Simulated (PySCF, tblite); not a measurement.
# C6H4BrSe−: geometry, infrared bands and NMR shifts

Wanted: the infrared bands and NMR shifts of C6H4BrSe− (`[Se-]c1ccccc1Br`), by calculation.

Computed with tblite 0.8.0 and PySCF 2.14.0, with density-fitted response routines of our own, on a single molecule in the gas phase. Atoms count from 0, in the outputs and in this text.

## Step 1: The starting structure

12 atoms, charge -1, multiplicity 1; geometry from: force field or distance geometry start.

Bonds of the start (Å): Se0–C1 2.15, C1–C2 1.36, C2–C3 1.39, C3–C4 1.37, C4–C5 1.37, C5–C6 1.37, C6–Br7 1.92, C6–C1 1.38, C2–H8 1.10, C3–H9 1.08, C4–H10 1.09, C5–H11 1.08.

## Step 2: Geometry optimisation with GFN2-xTB

The job: settings as JSON, then the geometry in Å.

```
{"job": {"kind": "relax", "xc": "GFN2-xTB", "basis": "xTB"}, "charge": -1, "multiplicity": 1}
Se     2.319300    -2.374900     0.336800
C      0.795700    -0.873400     0.109700
C     -0.499000    -1.296800     0.043100
C     -1.478600    -0.317800    -0.109500
C     -1.087400     0.992600    -0.146100
C      0.224200     1.395300    -0.075100
C      1.201100     0.440600     0.064000
Br     3.065900     0.858000     0.196400
H     -0.759100    -2.365000     0.088500
H     -2.502100    -0.661700    -0.157900
H     -1.827400     1.781100    -0.265600
H      0.548400     2.421300    -0.110300
```

Command:

```console
> OMP_NUM_THREADS=1 python probes_run.py task.json out
```

This one command runs all jobs of the session in turn.

**Question.** This job is followed by: GFN2-xTB harmonic vibrations, gas phase; GIAO PBE0/pcSseg-1 NMR shielding, non-relativistic, gas phase. Predict these results of the whole session: strongest single infrared mode (GFN2-xTB); zero-point energy (GFN2-xTB); 13C shifts against TMS (PBE0/pcSseg-1); 1H shifts against TMS (PBE0/pcSseg-1); 77Se shifts against Me2Se (PBE0/pcSseg-1); 79Br shifts against HBr (PBE0/pcSseg-1).

As calculated:

```
                                 quantity                                         value
strongest single infrared mode (GFN2-xTB)                         1570 cm⁻¹, 175 km/mol
             zero-point energy (GFN2-xTB)                                 48.2 kcal/mol
   13C shifts against TMS (PBE0/pcSseg-1)  183.5, 148.1, 141.8, 133.5, 125.0, 114.6 ppm
    1H shifts against TMS (PBE0/pcSseg-1)                    8.28, 6.99, 6.14, 5.89 ppm
77Se shifts against Me2Se (PBE0/pcSseg-1)                                       453 ppm
  79Br shifts against HBr (PBE0/pcSseg-1)                                       613 ppm
```

**Reading.** Relaxing lowered the energy by 0.619 eV in 16 steps; the close pair that moved most is Se0–C1, from 2.151 to 1.867 Å. No mode is imaginary among the 30: a minimum at this level. The strongest single mode, at 1570 cm⁻¹, moves mainly C3, C5 and C2. GFN2-xTB is a fitted tight-binding method: band positions and strengths are rough. Its intensities can rank the bands wrongly. C6 stands next to heavy halogen, whose spin-orbit shielding this run leaves out, so the computed shift lies too far downfield, most of all for carbon beside Br or I. At PBE0/pcSseg-1: The widest tensor belongs to Br7: span 1355 ppm, with a paramagnetic part of -1113 ppm. NICS(1)zz of -18 ppm above the planar ring from C1 marks a diatropic (aromatic) ring current. Spin-orbit coupling is left out, which matters for shieldings and couplings at and beside the heavy atoms.

Wall time with 12 atoms in the input: PBE0/pcSseg-1 NMR shielding in PySCF, 43 s, on one thread of Arm Neoverse V2. The hosts were shared, so the times are rough.
